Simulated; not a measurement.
# InPS: the cost of one run

Computed with an electronic-structure code (DFT PBE+D3(BJ), scalar-relativistic, plane waves, PAW, unless a step's input says otherwise).

8 further runs of the same task are left out: 8 set aside as unsound or not needed.

### Step 1. The starting structure

Symmetry: P1, No. 1, triclinic system. The conventional cell has a = 4.203 Å, b = 4.203 Å, c = 16.004 Å, α = 90.00°, β = 90.00°, γ = 120.00°. In (site symmetry 1) is surrounded by 1 S at 2.47 Å and 3 P at 2.48 Å. Around P (site symmetry 1) lie 3 In at 2.48 Å. S (site symmetry 1) is surrounded by 1 In at 2.47 Å.

Coordinates:

```xyz
3
Lattice="4.2028 0.0000 0.0000 -2.1014 3.6397 0.0000 0.0000 0.0000 16.0042" Properties=species:S:1:pos:R:3 pbc="T T T"
In    0.0000    2.4265    4.5042
P     2.1014    1.2132    4.0000
S    -0.4670    3.2353    6.7931
```

This is the geometry of the first run shown, built on a cell relaxed beforehand with the same method.

### Step 2. The scan

Atoms count from 1 in the order of the input.

S is moved over the surface cell; relaxed at each place: the height of the adsorbate's atoms; substrate rigid; the origin of the map has the adsorbate above In1.

- position of S3 along the first surface vector, from above In1: 9 values from 0.000 to 0.889, periodic
- position of S3 along the second surface vector, from above In1: 9 values from 0.000 to 0.889, periodic

Relaxed at each point: the height of the adsorbate's atoms; substrate rigid. Points are written as (first, second).

The two vectors of the plane (Å): (4.203, 0.000, 0.000); (-2.101, 3.640, 0.000).

### Step 3. Point (0/9, 2/9) of the map's two axes

Contents of input.yaml:

```yaml
crystal:
  lattice:
    - [4.2027845881, 0.0, 0.0]
    - [-2.1013922941, 3.6397182199, 0.0]
    - [0.0, 0.0, 16.0042389174]
  atoms:
    - { symbol: In, position: [0.3333333333, 0.6666666667, 0.2814403697] }
    - { symbol: P, position: [0.6666666667, 0.3333333333, 0.2499337845] }
    - { symbol: S, position: [0.3333333333, 0.8888888889, 0.4244563808], spin: 2.0 }
basis:
  ecutwfc: 420
kpoints:
  mp_grid: { grid: [9, 9, 1] }
hamiltonian:
  xc: pbe
  pseudopotentials: { kind: paw, paw: { folder: soft_1 } }
  dispersion: d3bj
scf:
  occupations: { method: gaussian, width: 0.05 }
output:
  forces: true
  eigenvalues: true
  populations: true
magnetization:
  spin_polarized: true
relax:
  adjacent_minimum: "off"
  f_tol: 0.025
  max_steps: 16
  constraints: [{ sites: [0, 1] }, { sites: [2], fix: xy }]
efield:
  axis: 3
  dipole_correction: true
  ramp_width: 0.04
```

On the command line:

```sh
> dft run input.yaml --threads 1 --pin off --max-ram 3072MiB --backend cpu --events-out ev --progress --plain --runs-dir out
```

What time and memory should one allow on 1 thread of Intel Xeon 6975P-C (Granite Rapids), shared host?

About 2.7 min, with a peak of 0.69 GiB.
